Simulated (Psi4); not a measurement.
# SCAN/def2-TZVP (core potential, sweep point 3) run of SnNH2F (SMILES [NH2][Sn][F])

Aim: the vertical ionisation energy of SnNH2F at SCAN/def2-TZVP (core potential, sweep point 3), from 2 runs. Input form: a Python script.

The results are computed with Psi4 1.11.

## Step 1: The structure to begin with

SnNH2F: 5 atoms, total charge 0, spin state singlet. SMILES: `[NH2][Sn][F]`. The shape is that of a PBE0-D4/def2-TZVP optimisation. This is one conformer, not always the lowest.

Bond lengths: N1–Sn2 2.003 Å, Sn2–F3 1.951 Å, N1–H4 1.008 Å, N1–H5 1.010 Å. Angles: N1–Sn2–F3 92.0°, Sn2–N1–H4 126.2°, Sn2–N1–H5 121.8°, H4–N1–H5 112.0°.

## Step 2: The energy at SCAN/def2-TZVP (core potential, sweep point 3)

calc.py reads:

```python
import psi4

psi4.set_memory(1600000000)
psi4.set_num_threads(1)
psi4.set_output_file('run.log', False)

geom = psi4.geometry("""
N     -0.57239804     0.93635929    -0.74322928
Sn     0.64042818    -0.10147829     2.68945822
F      1.82717619    -3.35596462     1.42542042
H     -1.41124747     2.58760198    -1.18882671
H     -0.38966153    -0.20579117    -2.26124628
units bohr
symmetry c1
""")

psi4.set_options({
    'basis': 'def2-TZVP',
    'reference': 'rks',
    'puream': True,
    'scf_type': 'pk',
    'dft_radial_points': 99,
    'dft_spherical_points': 590,
})

e_tot = psi4.energy('scan', molecule=geom)
print(f'total energy {e_tot:.8f} hartree = {e_tot * 27.211386:.5f} eV')
```

Launch:

```
$ python calc.py
```

run.log:

```text
[...]
    !!!  WARNING: ECP capability is in beta. Please check occupations closely.  !!!
[...]
  Running in c1 symmetry.
[...]
  Nuclear repulsion =  125.308125082979871
[...]
  Multiplicity = 1
[...]
  Nalpha       = 20
  Nbeta        = 20
[...]
    Number of basis functions: 124
[...]
 WARNING: Atomic UHF is not converging! Try casting from a smaller basis or call Rob at CCMST.
   -------------------------
[...]
   @RKS iter   1:  -369.65889016435244   -1.01944e+00   9.80537e-03 ADIIS/DIIS
[...]
   @RKS iter  10:  -370.24560818543426   -5.08167e-08   3.68727e-07 DIIS
[...]
    Orbital Energies [Eh]
    ---------------------
    Doubly Occupied:
       1A    -24.410659     2A    -14.142143     3A     -5.048257
       4A     -3.386741     5A     -3.380622     6A     -3.376133
       7A     -1.071087     8A     -0.966474     9A     -0.962599
      10A     -0.958702    11A     -0.954296    12A     -0.946761
      13A     -0.795536    14A     -0.457944    15A     -0.451056
      16A     -0.349223    17A     -0.323129    18A     -0.316040
      19A     -0.252840    20A     -0.241730
[...]
  @RKS Final Energy:  -370.24560818543426
   => Energetics <=
    Nuclear Repulsion Energy =            125.3081250829798705
    One-Electron Energy =                -842.4921029255874600
    Two-Electron Energy =                 383.2030875984255545
    DFT Exchange-Correlation Energy =     -36.2647179412521936
    Empirical Dispersion Energy =           0.0000000000000000
    VV10 Nonlocal Energy =                  0.0000000000000000
    Total Energy =                       -370.2456081854342642
[...]
 Multipole Moments:
 ------------------------------------------------------------------------------------
     Multipole            Electronic (a.u.)      Nuclear  (a.u.)        Total (a.u.)
 ------------------------------------------------------------------------------------
 L = 1.  Multiply by 2.5417464519 to convert [e a0] to [Debye]
 Dipole X            :          1.0700085           -1.5252481           -0.4552395
 Dipole Y            :          8.9397689           -7.9012869            1.0384820
 Dipole Z            :         23.3767187          -23.3249492            0.0517695
 Magnitude           :                                                    1.1350630
[...]
```

The script printed:

```text
total energy -370.24560819 hartree = -10074.89616 eV
```

Wall time 46 s (1 thread of AMD EPYC 7R43 (Zen 3), shared host); peak memory 0.78 GiB.

## Step 3: The doublet cation

fh2nsn.py reads:

```python
import psi4

psi4.set_memory(1600000000)
psi4.set_num_threads(1)
psi4.set_output_file('output.dat', False)

mol = psi4.geometry("""
1 2
N     -0.57239804     0.93635929    -0.74322928
Sn     0.64042818    -0.10147829     2.68945822
F      1.82717619    -3.35596462     1.42542042
H     -1.41124747     2.58760198    -1.18882671
H     -0.38966153    -0.20579117    -2.26124628
units bohr
symmetry c1
""")

psi4.set_options({
    'basis': 'def2-TZVP',
    'reference': 'uks',
    'puream': True,
    'scf_type': 'pk',
    'dft_radial_points': 99,
    'dft_spherical_points': 590,
    'maxiter': 150,
})

result = psi4.energy('scan')
print(f'total energy {result:.8f} hartree = {result * 27.211386:.5f} eV')
```

Launch:

```
$ python fh2nsn.py
```

output.dat:

```text
[...]
    !!!  WARNING: ECP capability is in beta. Please check occupations closely.  !!!
[...]
  Running in c1 symmetry.
[...]
  Nuclear repulsion =  125.308125082979871
[...]
  Multiplicity = 2
[...]
  Nalpha       = 20
  Nbeta        = 19
[...]
    Number of basis functions: 124
[...]
 WARNING: Atomic UHF is not converging! Try casting from a smaller basis or call Rob at CCMST.
   -------------------------
[...]
   @UKS iter   1:  -369.42465346211389   -7.85200e-01   8.62534e-03 ADIIS/DIIS
[...]
   @UKS iter  13:  -369.89059366987476   -1.25851e-08   4.87987e-07 DIIS
[...]
   @S^2 Observed:                7.567260738E-01
[...]
    Orbital Energies [Eh]
    ---------------------
    Alpha Occupied:
       1A    -24.632722     2A    -14.508625     3A     -5.289296
       4A     -3.628039     5A     -3.621607     6A     -3.616979
       7A     -1.291173     8A     -1.219026     9A     -1.204556
      10A     -1.199661    11A     -1.195642    12A     -1.185341
      13A     -1.135430    14A     -0.771252    15A     -0.733706
      16A     -0.626804    17A     -0.591351    18A     -0.537500
      19A     -0.530074    20A     -0.482665
    Alpha Virtual:
      21A     -0.314440    22A     -0.233130    23A     -0.203308
      24A     -0.127900    25A     -0.107643    26A     -0.025051
[...]
  @UKS Final Energy:  -369.89059366987476
   => Energetics <=
    Nuclear Repulsion Energy =            125.3081250829798705
    One-Electron Energy =                -832.2894817866942958
    Two-Electron Energy =                 373.0954774793458455
    DFT Exchange-Correlation Energy =     -36.0047144455061101
    Empirical Dispersion Energy =           0.0000000000000000
    VV10 Nonlocal Energy =                  0.0000000000000000
    Total Energy =                       -369.8905936698747610
[...]
 Multipole Moments:
 ------------------------------------------------------------------------------------
     Multipole            Electronic (a.u.)      Nuclear  (a.u.)        Total (a.u.)
 ------------------------------------------------------------------------------------
 L = 1.  Multiply by 2.5417464519 to convert [e a0] to [Debye]
 Dipole X            :          0.3933489           -1.5252481           -1.1318991
 Dipole Y            :          9.6633659           -7.9012869            1.7620790
 Dipole Z            :         21.7621391          -23.3249492           -1.5628101
 Magnitude           :                                                    2.6131387
[...]
```

The script printed:

```text
total energy -369.89059367 hartree = -10065.23572 eV
```

Run time: 68 s. Hardware: 1 thread of AMD EPYC 7R43 (Zen 3), shared host; peak memory 0.78 GiB.

## Step 4: What came out

At SCAN/def2-TZVP (core potential, sweep point 3):

| quantity | value |
| --- | --- |
| singlet SnNH2F: total energy | -370.24561 Eh |
| singlet SnNH2F: dipole moment | 2.89 D |
| singlet SnNH2F: HOMO energy | -6.58 eV |
| singlet SnNH2F: LUMO energy | -2.49 eV |
| singlet SnNH2F: HOMO–LUMO gap | 4.09 eV |
| doublet cation: total energy | -369.89059 Eh |
| doublet cation: HOMO energy (highest over α and β) | -13.03 eV |
| doublet cation: LUMO energy (lowest over α and β) | -12.73 eV |
| doublet cation: ⟨S²⟩ | 0.757 |
| vertical ionisation energy (to the doublet cation) | 9.660 eV |

In words: Removing an electron at fixed nuclei costs 9.66 eV (223 kcal/mol). −ε(HOMO) before ionisation, 6.58 eV, is 3.08 eV below this ionisation energy.
